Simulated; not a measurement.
# MgZnTe2: a trial structure relaxed

The task: take a trial cell of MgZnTe2 to zero force and stress.

Computed with an electronic-structure code (DFT PBE, scalar-relativistic, plane waves, PAW, unless a step's input says otherwise).

1 further run of the same task is left out (it didn't finish).

## (1) Starting point

The structure is tetragonal, space group P-4m2 (No. 115). Conventional cell: a = 4.146 Å, b = 4.146 Å, c = 5.863 Å, α = 90.00°, β = 90.00°, γ = 90.00°. Mg (site symmetry -4m2) has 4 Te at 2.54 Å as nearest neighbours. Around Zn (site symmetry -4m2) lie 4 Te at 2.54 Å. Around Te (site symmetry 2mm) lie 2 Mg at 2.54 Å and 2 Zn at 2.54 Å.

Structure file:

```cif
data_structure
_symmetry_space_group_name_H-M 'P 1'
_symmetry_Int_Tables_number 1
_cell_length_a 4.1461
_cell_length_b 4.1461
_cell_length_c 5.8634
_cell_angle_alpha 90.000
_cell_angle_beta 90.000
_cell_angle_gamma 90.000
_cell_volume 100.79
loop_
_atom_site_label
_atom_site_type_symbol
_atom_site_fract_x
_atom_site_fract_y
_atom_site_fract_z
_atom_site_occupancy
Mg1 Mg 0.00000 0.00000 0.00000 1
Zn1 Zn 0.50000 0.50000 0.50000 1
Te1 Te 0.00000 0.50000 0.75000 1
Te2 Te 0.50000 0.00000 0.25000 1
```

The start is an ordering of an alloy on its end members' structure types: elements ordered on the sites of the ZnTe type, Zn/Mg on Zn (P-4m2, No. 115).

## (2) The guess as it stands, on a coarse mesh

input.yaml

```yaml
crystal:
  lattice:
    - [4.14605822, 0.0, 0.0]
    - [0.0, 4.14605822, 0.0]
    - [0.0, 0.0, 5.86341176]
  atoms:
    - { symbol: Mg, position: [0.0, 0.0, 0.0] }
    - { symbol: Zn, position: [0.5, 0.5, 0.5] }
    - { symbol: Te, position: [0.0, 0.5, 0.75] }
    - { symbol: Te, position: [0.5, 0.0, 0.25] }
basis:
  ecutwfc: 420
kpoints:
  mp_grid: { grid: [4, 4, 4] }
hamiltonian:
  xc: pbe
scf:
  occupations: { method: gaussian, width: 0.1 }
  lower_state_search: "off"
output:
  forces: true
  stress: true
  eigenvalues: true
```

On the command line:

```sh
dft run input.yaml --threads 1 --pin off --max-ram 2560MiB --backend cpu --events-out ev --progress --plain --runs-dir out
```

What it wrote, shortened:

```text
Warning: RAYON_NUM_THREADS=1 ignored (pool sized by the plan → 1); use --threads N
[...]
Pseudopotentials: kind: paw
Pseudopotential: Mg, paw, valence charge 10, recommended cutoff 420 eV (normal), Mg.paw
Pseudopotential: Zn, paw, valence charge 12, recommended cutoff 420 eV (normal), Zn.paw
Pseudopotential: Te, paw, valence charge 16, recommended cutoff 420 eV (normal), Te.paw
Functional definition: PBE
[...]
Crystal: 4 atoms, lattice volume = 100.791 Å³
Basis set: ecut = 420 eV, 1923 PW (Γ), exchange–correlation on 60×60×80 points (8 copies of the dense FFT grid, shifted against one another)
Bands: 33, of which v1, the nominal top of the filled ones, is band 27 counted from 1 (26 counted from 0)
Symmetry: 8 space group operations
Space group: P-4m2 (ITA 115), of the structure as read, at distance tolerance 4.7e-5 Å
k-points: 18 of 64 (time reversal used)
[...]
SCF iter   1: F=—  HF=-19204.223258 eV  |F-HF|=—  |Δ(HF+E_count)|=         —  Δρ=9.84e-4  dr2=9.78e-4  ethr=1.77e-3  ⟨swp⟩=6.9  Hψ=2704  notcnv=0
[...]
SCF iter   7: F=-19204.220788 eV  HF=-19204.220788 eV  |F-HF|=1.31e-9  |Δ(HF+E_count)|=   2.03e-7  Δρ=3.93e-6  dr2=1.88e-8  ethr=1.85e-10  ⟨swp⟩=9.7  Hψ=2872  notcnv=0
[...]
SCF converged after 7 iterations
Free energy (F): -19204.220788 eV
[...]
E sigma→0 (E₀):  -19204.220788 eV
Fermi energy:    9.171721 eV
[...]
--- Forces (eV/Å), atoms counted from 1 ---
  atom   1  Mg     0.00000000     0.00000000     0.00000000
  atom   2  Zn     0.00000000     0.00000000     0.00000000
  atom   3  Te    -0.00000000     0.00000000    -0.93813230
  atom   4  Te     0.00000000     0.00000000     0.93813230
[...]
--- Stress (GPa, compression-positive) ---
       15.581192       0.000000      -0.000000
        0.000000      15.581192       0.000000
       -0.000000       0.000000      15.004054
  P = ⅓ Tr σ = 15.3888 GPa (153.888 kbar)
--- Band table (eV; the first three rows and the last of 18) ---
[...]
```

Wall time 2 s (1 thread of AMD EPYC 9R45 (Zen 5), shared host); peak memory 0.38 GiB.

The probe gives pressure 15.4 GPa, largest force 0.94 eV/Å, gap on this mesh 1.99 eV. A cheap, loose relaxation comes first.

## (3) Rough relaxation on the coarse mesh

Changes to input.yaml since step 2:

```diff
@@ -23 +23,6 @@
   eigenvalues: true
+relax:
+  adjacent_minimum: "off"
+  f_tol: 0.04
+  max_steps: 70
+  cell: { stress_tol: 0.4 }
```

On the command line:

```sh
dft run input.yaml --threads 1 --pin off --max-ram 2560MiB --backend cpu --events-out ev --progress --plain --runs-dir out
```

What it wrote:

```text
Warning: RAYON_NUM_THREADS=1 ignored (pool sized by the plan → 1); use --threads N
Engine: dft, x86_64-unknown-linux-gnu
[... 5 set-up lines as earlier in the session ...]
  parameter kappa = 0.804
  parameter beta = 0.06672455060314922
  exchange = pbe_x(kappa = kappa, mu = beta*pi^2/3)
  correlation = pbe_c(beta = beta)
Crystal: 4 atoms, lattice volume = 100.791 Å³
Basis set: ecut = 420 eV, 1923 PW (Γ), exchange–correlation on 60×60×80 points (8 copies of the dense FFT grid, shifted against one another)
Bands: 33, of which v1, the nominal top of the filled ones, is band 27 counted from 1 (26 counted from 0)
[... 2 set-up lines as earlier in the session ...]
k-points: 18 of 64 (time reversal used)
Non-local potential: Mg, projectors of the file, l = 0: 3, l = 1: 2, l = 2: 1
Non-local potential: Zn, projectors of the file, l = 0: 2, l = 1: 2, l = 2: 3, l = 3: 1
Non-local potential: Te, projectors of the file, l = 0: 2, l = 1: 2, l = 2: 2, l = 3: 2
PAW form: soft (Blöchl's): semilocal exchange-correlation on the pseudo side does not see the compensation charge
PAW one-centre angular grid: Mg, 110 points (default); XC on 64 Gauss nodes
PAW one-centre angular grid: Zn, 590 points (default); XC on 64 Gauss nodes
PAW one-centre angular grid: Te, 590 points (default); XC on 64 Gauss nodes
Initial density: superposition of atomic densities (neutral atoms: chi_scale 0, normalization atom), corrected by the library's trained network
Initial wavefunctions: pseudopotential atomic-orbital guess
Functional: x = pbe(κ = 0.804, μ = 0.2195149727645171), c = pbe(β = 0.06672455060314922)
SCF iter   1: F=—  HF=-19204.223259 eV  |F-HF|=—  |Δ(HF+E_count)|=         —  Δρ=9.84e-4  dr2=9.78e-4  ethr=1.77e-3  ⟨swp⟩=6.9  Hψ=2704  notcnv=0
preconditioner: auto → Resta (q_TF=auto, 2.459 Å⁻¹)  ε∞=4.2  [insulator: Δε(μ)=1.997 eV  Ē_g=10.516 eV  σ=0.100 eV  W_gap=1.00  n_scr=28 (ndim 8)  ℏωp=18.9 eV  f_vac=0.049  D(μ)=0.00/eV (n_scr^D=0)  ε∞_Penn≈4.2]
SCF iter   2: F=—  HF=-19204.220976 eV  |F-HF|=—  |Δ(HF+E_count)|=   2.28e-3  Δρ=5.41e-4  dr2=2.39e-4  ethr=1.81e-6  ⟨swp⟩=3.0  Hψ=1575  notcnv=0
SCF iter   3: F=—  HF=-19204.220851 eV  |F-HF|=—  |Δ(HF+E_count)|=   1.24e-4  Δρ=3.32e-4  dr2=9.82e-5  ethr=4.43e-7  ⟨swp⟩=2.9  Hψ=979  notcnv=0
SCF iter   4: F=—  HF=-19204.220798 eV  |F-HF|=—  |Δ(HF+E_count)|=   5.29e-5  Δρ=1.54e-4  dr2=2.01e-5  ethr=1.82e-7  ⟨swp⟩=2.0  Hψ=981  notcnv=0
SCF iter   5: F=—  HF=-19204.220789 eV  |F-HF|=—  |Δ(HF+E_count)|=   9.24e-6  Δρ=7.43e-5  dr2=5.11e-6  ethr=3.72e-8  ⟨swp⟩=2.0  Hψ=765  notcnv=0
SCF iter   6: F=—  HF=-19204.220788 eV  |F-HF|=—  |Δ(HF+E_count)|=   1.10e-6  Δρ=1.52e-5  dr2=2.10e-7  ethr=9.46e-9  ⟨swp⟩=2.0  Hψ=981  notcnv=0
SCF iter   7: F=-19204.220788 eV  HF=-19204.220788 eV  |F-HF|=1.24e-9  |Δ(HF+E_count)|=   2.03e-7  Δρ=3.93e-6  dr2=1.89e-8  ethr=1.85e-10  ⟨swp⟩=9.6  Hψ=2879  notcnv=0
SCF 1 converged in 7 iterations: F = -19204.220788 eV  dr2 = 1.89e-8
relax step   1: F+E_penalty+E_count = -19204.22078831 eV  Δ(F+E_penalty+E_count) = +0.000e0 eV  max|allowed force component| = 9.381e-1 eV/Å  Δτ_max = 0.0000 Å  P = +15.389 GPa  Ω = 100.791 Å³  (7 SCF iters, dr2 threshold 1.00e-7 eV, accepted)
Crystal: 4 atoms, lattice volume = 115.942 Å³
Basis set: ecut = 420 eV, 2277 PW (Γ), exchange–correlation on 60×60×80 points (8 copies of the dense FFT grid, shifted against one another)
Initial density: handed on by an earlier stage of this run
Initial wavefunctions: those handed on with the density
iter 1 solved again at ethr=1.42e-4 eV; its pass at ethr=3.10e-3 eV (dr2=7.69e-2 eV) is discarded
SCF iter   1: F=—  HF=-19205.197602 eV  |F-HF|=—  |Δ(HF+E_count)|=         —  Δρ=5.46e-3  dr2=7.67e-2  ethr=1.42e-4  ⟨swp⟩=1.6  Hψ=3498  notcnv=0
preconditioner: auto → Resta (q_TF=auto, 2.402 Å⁻¹)  ε∞=4.1  [insulator: Δε(μ)=1.796 eV  Ē_g=10.050 eV  σ=0.100 eV  W_gap=1.00  n_scr=28 (ndim 8)  ℏωp=17.6 eV  f_vac=0.117  D(μ)=0.00/eV (n_scr^D=0)  ε∞_Penn≈4.1]
SCF iter   2: F=—  HF=-19205.181925 eV  |F-HF|=—  |Δ(HF+E_count)|=   1.57e-2  Δρ=2.94e-3  dr2=2.07e-2  ethr=1.42e-4  ⟨swp⟩=2.1  Hψ=748  notcnv=0
SCF iter   3: F=—  HF=-19205.180670 eV  |F-HF|=—  |Δ(HF+E_count)|=   1.26e-3  Δρ=2.01e-3  dr2=3.71e-3  ethr=3.84e-5  ⟨swp⟩=2.0  Hψ=903  notcnv=0
SCF iter   4: F=—  HF=-19205.179710 eV  |F-HF|=—  |Δ(HF+E_count)|=   9.61e-4  Δρ=7.47e-4  dr2=1.04e-3  ethr=6.86e-6  ⟨swp⟩=2.2  Hψ=898  notcnv=0
SCF iter   5: F=—  HF=-19205.180003 eV  |F-HF|=—  |Δ(HF+E_count)|=   2.94e-4  Δρ=2.36e-4  dr2=1.29e-4  ethr=1.92e-6  ⟨swp⟩=2.0  Hψ=919  notcnv=0
SCF iter   6: F=—  HF=-19205.180185 eV  |F-HF|=—  |Δ(HF+E_count)|=   1.82e-4  Δρ=6.21e-5  dr2=5.37e-6  ethr=2.38e-7  ⟨swp⟩=2.0  Hψ=853  notcnv=0
SCF iter   7: F=-19205.180205 eV  HF=-19205.180204 eV  |F-HF|=4.98e-7  |Δ(HF+E_count)|=   1.87e-5  Δρ=1.41e-5  dr2=2.64e-7  ethr=7.41e-10  ⟨swp⟩=8.2  Hψ=3520  notcnv=0
SCF 2 converged in 7 iterations: F = -19205.180205 eV  dr2 = 2.64e-7
relax step   2: F+E_penalty+E_count = -19205.18020467 eV  Δ(F+E_penalty+E_count) = -9.594e-1 eV  max|allowed force component| = 3.071e-2 eV/Å  Δτ_max = 0.0758 Å  P = +4.712 GPa  Ω = 115.942 Å³  energy of the carried Pulay correction = -3.393e-3 eV  (7 SCF iters, dr2 threshold 4.00e-7 eV, accepted)
Crystal: 4 atoms, lattice volume = 124.453 Å³
Basis set: ecut = 420 eV, 2477 PW (Γ), exchange–correlation on 60×60×80 points (8 copies of the dense FFT grid, shifted against one another)
iter 1 solved again at ethr=2.43e-5 eV; its pass at ethr=3.10e-3 eV (dr2=1.31e-2 eV) is discarded
SCF iter   1: F=—  HF=-19205.330188 eV  |F-HF|=—  |Δ(HF+E_count)|=         —  Δρ=2.34e-3  dr2=1.40e-2  ethr=2.43e-5  ⟨swp⟩=2.0  Hψ=3412  notcnv=0
preconditioner: auto → Resta (q_TF=auto, 2.374 Å⁻¹)  ε∞=4.1  [insulator: Δε(μ)=1.584 eV  Ē_g=9.715 eV  σ=0.100 eV  W_gap=1.00  n_scr=28 (ndim 8)  ℏωp=17.0 eV  f_vac=0.122  D(μ)=0.00/eV (n_scr^D=0)  ε∞_Penn≈4.1]
SCF iter   2: F=—  HF=-19205.327376 eV  |F-HF|=—  |Δ(HF+E_count)|=   2.81e-3  Δρ=1.17e-3  dr2=3.70e-3  ethr=2.43e-5  ⟨swp⟩=2.4  Hψ=846  notcnv=0
SCF iter   3: F=—  HF=-19205.327141 eV  |F-HF|=—  |Δ(HF+E_count)|=   2.35e-4  Δρ=8.24e-4  dr2=7.33e-4  ethr=6.84e-6  ⟨swp⟩=2.0  Hψ=793  notcnv=0
SCF iter   4: F=—  HF=-19205.327060 eV  |F-HF|=—  |Δ(HF+E_count)|=   8.09e-5  Δρ=3.40e-4  dr2=2.00e-4  ethr=1.36e-6  ⟨swp⟩=2.2  Hψ=816  notcnv=0
SCF iter   5: F=—  HF=-19205.327160 eV  |F-HF|=—  |Δ(HF+E_count)|=   9.95e-5  Δρ=1.02e-4  dr2=2.43e-5  ethr=3.71e-7  ⟨swp⟩=2.0  Hψ=818  notcnv=0
SCF iter   6: F=—  HF=-19205.327192 eV  |F-HF|=—  |Δ(HF+E_count)|=   3.22e-5  Δρ=2.33e-5  dr2=9.66e-7  ethr=4.50e-8  ⟨swp⟩=2.0  Hψ=870  notcnv=0
SCF iter   7: F=-19205.327196 eV  HF=-19205.327196 eV  |F-HF|=1.46e-7  |Δ(HF+E_count)|=   3.62e-6  Δρ=5.43e-6  dr2=4.39e-8  ethr=7.41e-10  ⟨swp⟩=8.8  Hψ=3236  notcnv=0
SCF 3 converged in 7 iterations: F = -19205.327196 eV  dr2 = 4.39e-8
relax step   3: F+E_penalty+E_count = -19205.32719596 eV  Δ(F+E_penalty+E_count) = -1.470e-1 eV  max|allowed force component| = 8.968e-2 eV/Å  Δτ_max = 0.0051 Å  P = +1.124 GPa  Ω = 124.453 Å³  energy of the carried Pulay correction = -5.100e-3 eV  (7 SCF iters, dr2 threshold 4.00e-7 eV, accepted)
Crystal: 4 atoms, lattice volume = 127.391 Å³
iter 1 solved again at ethr=3.11e-6 eV; its pass at ethr=3.10e-3 eV (dr2=1.68e-3 eV) is discarded
SCF iter   1: F=—  HF=-19205.339627 eV  |F-HF|=—  |Δ(HF+E_count)|=         —  Δρ=7.68e-4  dr2=1.69e-3  ethr=3.11e-6  ⟨swp⟩=1.3  Hψ=3407  notcnv=0
preconditioner: auto → Resta (q_TF=auto, 2.365 Å⁻¹)  ε∞=4.1  [insulator: Δε(μ)=1.496 eV  Ē_g=9.605 eV  σ=0.100 eV  W_gap=1.00  n_scr=28 (ndim 8)  ℏωp=16.8 eV  f_vac=0.120  D(μ)=0.00/eV (n_scr^D=0)  ε∞_Penn≈4.1]
SCF iter   2: F=—  HF=-19205.339251 eV  |F-HF|=—  |Δ(HF+E_count)|=   3.76e-4  Δρ=4.36e-4  dr2=5.01e-4  ethr=3.11e-6  ⟨swp⟩=1.9  Hψ=638  notcnv=0
SCF iter   3: F=—  HF=-19205.339174 eV  |F-HF|=—  |Δ(HF+E_count)|=   7.62e-5  Δρ=1.03e-4  dr2=3.13e-5  ethr=9.27e-7  ⟨swp⟩=2.0  Hψ=694  notcnv=0
SCF iter   4: F=—  HF=-19205.339256 eV  |F-HF|=—  |Δ(HF+E_count)|=   8.13e-5  Δρ=8.52e-5  dr2=7.11e-6  ethr=5.80e-8  ⟨swp⟩=2.0  Hψ=1028  notcnv=0
SCF iter   5: F=—  HF=-19205.339256 eV  |F-HF|=—  |Δ(HF+E_count)|=   3.60e-7  Δρ=4.84e-5  dr2=2.04e-6  ethr=1.32e-8  ⟨swp⟩=3.0  Hψ=941  notcnv=0
SCF iter   6: F=-19205.339257 eV  HF=-19205.339257 eV  |F-HF|=3.63e-7  |Δ(HF+E_count)|=   5.19e-7  Δρ=1.37e-5  dr2=2.17e-7  ethr=7.41e-10  ⟨swp⟩=5.4  Hψ=3008  notcnv=0
SCF 4 converged in 6 iterations: F = -19205.339257 eV  dr2 = 2.17e-7
relax step   4: F+E_penalty+E_count = -19205.33925689 eV  Δ(F+E_penalty+E_count) = -1.206e-2 eV  max|allowed force component| = 2.531e-3 eV/Å  Δτ_max = 0.0112 Å  P = +0.140 GPa  Ω = 127.391 Å³  energy of the carried Pulay correction = -5.660e-3 eV  (6 SCF iters, dr2 threshold 4.00e-7 eV, accepted)
Basis set: ecut = 420 eV, 2477 PW (Γ), exchange–correlation on 60×60×90 points (8 copies of the dense FFT grid, shifted against one another)
Initial wavefunctions: pseudopotential atomic-orbital guess (no wavefunctions were taken with the density)
iter 1 solved again at ethr=6.14e-7 eV; its pass at ethr=3.10e-3 eV (dr2=3.32e-4 eV) is discarded
SCF iter   1: F=—  HF=-19205.321602 eV  |F-HF|=—  |Δ(HF+E_count)|=         —  Δρ=1.05e-3  dr2=5.33e-5  ethr=6.14e-7  ⟨swp⟩=3.0  Hψ=4352  notcnv=0
preconditioner: auto → Resta (q_TF=auto, 2.365 Å⁻¹)  ε∞=4.1  [insulator: Δε(μ)=1.498 eV  Ē_g=9.601 eV  σ=0.100 eV  W_gap=1.00  n_scr=28 (ndim 8)  ℏωp=16.8 eV  f_vac=0.119  D(μ)=0.00/eV (n_scr^D=0)  ε∞_Penn≈4.1]
SCF iter   2: F=—  HF=-19205.340097 eV  |F-HF|=—  |Δ(HF+E_count)|=   1.85e-2  Δρ=5.28e-4  dr2=9.06e-6  ethr=9.87e-8  ⟨swp⟩=2.1  Hψ=829  notcnv=0
SCF iter   3: F=—  HF=-19205.346694 eV  |F-HF|=—  |Δ(HF+E_count)|=   6.60e-3  Δρ=1.27e-4  dr2=2.65e-6  ethr=1.68e-8  ⟨swp⟩=2.2  Hψ=832  notcnv=0
SCF iter   4: F=—  HF=-19205.346997 eV  |F-HF|=—  |Δ(HF+E_count)|=   3.03e-4  Δρ=4.72e-5  dr2=7.06e-7  ethr=4.90e-9  ⟨swp⟩=2.0  Hψ=788  notcnv=0
SCF iter   5: F=—  HF=-19205.347035 eV  |F-HF|=—  |Δ(HF+E_count)|=   3.76e-5  Δρ=1.99e-5  dr2=2.64e-7  ethr=1.31e-9  ⟨swp⟩=2.0  Hψ=755  notcnv=0
SCF iter   6: F=—  HF=-19205.347042 eV  |F-HF|=—  |Δ(HF+E_count)|=   6.85e-6  Δρ=5.22e-6  dr2=4.88e-8  ethr=4.89e-10  ⟨swp⟩=2.0  Hψ=817  notcnv=0
SCF iter   7: F=-19205.347042 eV  HF=-19205.347042 eV  |F-HF|=3.06e-9  |Δ(HF+E_count)|=   3.20e-7  Δρ=7.34e-7  dr2=1.06e-9  ethr=4.74e-12  ⟨swp⟩=4.0  Hψ=2551  notcnv=0
SCF 5 converged in 7 iterations: F = -19205.347042 eV  dr2 = 1.06e-9
relax step   5: F+E_penalty+E_count = -19205.34704209 eV  Δ(F+E_penalty+E_count) = -7.785e-3 eV  max|allowed force component| = 3.237e-4 eV/Å  Δτ_max = 0.0000 Å  P = +0.216 GPa  Ω = 127.391 Å³  stress off target by 2.34e-1 GPa  SCF on the basis re-selected at this cell (its energy is not comparable with the rows above)  (7 SCF iters)
basis re-selected at this cell: Δ(F+E_penalty+E_count) = -7.785e-3 eV, ΔP = +0.076 GPa vs the last step (what re-selecting the basis moved, of the pressure what is left beyond the Pulay correction that the steps carried, after the strain that the cell walked since its last selection, with what the two solves' SCF thresholds leave and, on support functions, any second-order correction that the steps lacked; it is no measure of the basis error at this ecutwfc). The dense FFT grid was sized anew with the basis: this SCF ran on 30×30×45 points, the steps before it on 30×30×40, so part of this shift can come from that change (see relax.cell in the input reference). This SCF's stress stands 2.34e-1 GPa from its target on what of the cell is left free (relax.cell.stress_tol is 4.00e-1 GPa) and its largest allowed force component is 3.24e-4 eV/Å (relax.f_tol is 4.00e-2 eV/Å): within both
SCF converged after 7 iterations
Free energy (F): -19205.347042 eV
Harris-Foulkes:  -19205.347042 eV  (|F-HF|=3.06e-9)
Internal energy: -19205.347042 eV  (E = F + TS)
E sigma→0 (E₀):  -19205.347042 eV
Fermi energy:    6.015962 eV
--- Per-component energies (eV) ---
  E_band       = -956.670911
  E_kinetic    = 567.086055
  E_local      = -6759.241877  (includes V_loc(G=0)·N_el)
  E_nonlocal   = 90.141550
  E_hartree    = 3315.090833
  E_xc         = -413.791605
  E_vxc        = -296.369356  (∫ρ·V_xc dr)
  E_paw        = -11447.001253  (= ΣΔE_a)
  E_vpaw       = -1188.469175  (= ΣTr[D̂ρ^β])
  E_aug_tail   = -0.000754  (compensation charges beyond the density's cutoff)
  E_ewald      = -4557.629992
  E_smearing   = -0.000000  (= −TS)
  E_closure    = 0.000000  (closes the sum)
  Σ components = -19205.347042   (vs F -19205.347042, Δ=0.00e0)
--- Forces (eV/Å), atoms counted from 1 ---
  atom   1  Mg     0.00000000    -0.00000000    -0.00000000
  atom   2  Zn     0.00000000    -0.00000000     0.00000000
  atom   3  Te    -0.00000000     0.00000000     0.00032369
  atom   4  Te    -0.00000000     0.00000000    -0.00032369
  max |Σ_I F_I| component: 5.12e-17 eV/Å
--- Stress (GPa, compression-positive) ---
        0.233973       0.000000      -0.000000
        0.000000       0.233973      -0.000000
       -0.000000      -0.000000       0.179764
  P = ⅓ Tr σ = 0.2159 GPa (2.159 kbar)
--- Band table (eV; the first three rows and the last of 18) ---
  k-point 0: bands = ["-70.0681", "-36.8258", "-36.8258", "-36.8160", "-30.3233", "-30.3233", "-30.3233", "-30.3231", "-30.2916", "-30.2909", "-30.2826", "-30.2826", "-30.2741", "-30.2739", "-5.5562", "-4.6301", "-1.1113", "-1.1113", "-1.0345", "-0.9645", "-0.9566", "1.3907", "3.6789", "3.6789", "5.2651", "5.2651", "5.2667", "6.7590", "7.9180", "8.3711", "10.2376", "10.2472", "10.2472"]
  k-point 1: bands = ["-70.0681", "-36.8258", "-36.8258", "-36.8160", "-30.3233", "-30.3233", "-30.3232", "-30.3231", "-30.2915", "-30.2910", "-30.2826", "-30.2826", "-30.2741", "-30.2739", "-5.4506", "-4.7785", "-1.1127", "-1.1127", "-1.0381", "-0.9977", "-0.9566", "1.7738", "3.8292", "3.8292", "4.2703", "4.9872", "4.9872", "7.5958", "8.2428", "8.7933", "9.6882", "10.7739", "10.7739"]
  k-point 2: bands = ["-70.0681", "-36.8258", "-36.8258", "-36.8160", "-30.3233", "-30.3233", "-30.3232", "-30.3231", "-30.2914", "-30.2911", "-30.2826", "-30.2826", "-30.2741", "-30.2739", "-5.2554", "-5.0153", "-1.1141", "-1.1141", "-1.0498", "-1.0168", "-0.9565", "2.4369", "3.2972", "4.0882", "4.0882", "4.6134", "4.6134", "8.0579", "8.7629", "9.1568", "9.4437", "11.7837", "11.7837"]
  k-point 17: bands = ["-70.0680", "-36.8259", "-36.8259", "-36.8160", "-30.3240", "-30.3231", "-30.3222", "-30.3222", "-30.2916", "-30.2916", "-30.2831", "-30.2829", "-30.2731", "-30.2731", "-4.6256", "-4.6256", "-1.0537", "-1.0282", "-0.9830", "-0.8951", "-0.8951", "0.9134", "2.3556", "3.0091", "3.0977", "3.3643", "3.3643", "9.8654", "9.9295", "9.9295", "10.6276", "11.2402", "11.2402"]
--- Relaxed structure (4 steps of the walk, 4 accepted, 1 SCFs on fresh bases) ---
  F+E_penalty+E_count = -19205.34704209 eV   max|allowed force component| = 3.237e-4 eV/Å   (the final SCF, on the basis selected at the relaxed cell)
  cell:  # Å, volume = 127.3909 Å³
    - [4.480411014335081, 0.0, 3.4316170383627377e-34]
    - [0.0, 4.480411014335081, 0.0]
    - [4.853039352291693e-34, 0.0, 6.346039200811808]
  atoms:
    - { symbol: Mg, position: [1.221907234433351e-33, 0.0, 5.91711292667874e-19] }
    - { symbol: Zn, position: [0.5, 0.5, 0.49999999999999994] }
    - { symbol: Te, position: [-3.1101113748422396e-34, 0.5, 0.7360384226145972] }
    - { symbol: Te, position: [0.5, 0.0, 0.26396157738540266] }
```

Run time: 13 s. Hardware: 1 thread of AMD EPYC 9R45 (Zen 5), shared host; peak memory 0.42 GiB.

The steps of the relaxation:

```csv
step,energy from step 1 (eV/cell),largest force component (eV/Å),pressure (GPa),volume (Å³)
1,0.0000,0.9381,15.39,100.79
2,-0.9594,0.0307,4.71,115.94
3,-1.1064,0.0897,1.12,124.45
4,-1.1185,0.0025,0.14,127.39
5,-1.1263,0.0003,0.22,127.39
```

Step 1 is the start. Step 5 repeats the geometry before it on a plane-wave basis chosen anew for that cell, so its energy need not be comparable with the rows above.

|  | before | after | change |
| --- | --- | --- | --- |
| a (Å) | 4.146 | 4.480 | +8.1 % |
| b (Å) | 4.146 | 4.480 | +8.1 % |
| c (Å) | 5.863 | 6.346 | +8.2 % |
| volume (Å³/atom) | 25.20 | 31.85 | +26.4 % |
| shortest distance (Å) | 2.539 | 2.695 | +6.1 % |
| space group (0.01 Å) | P-4m2 | P-4m2 | same |

Forces and stress were held to the start's 8 operations: a distortion of lower symmetry was not tested.

(Part 1 of 2 ends here.)
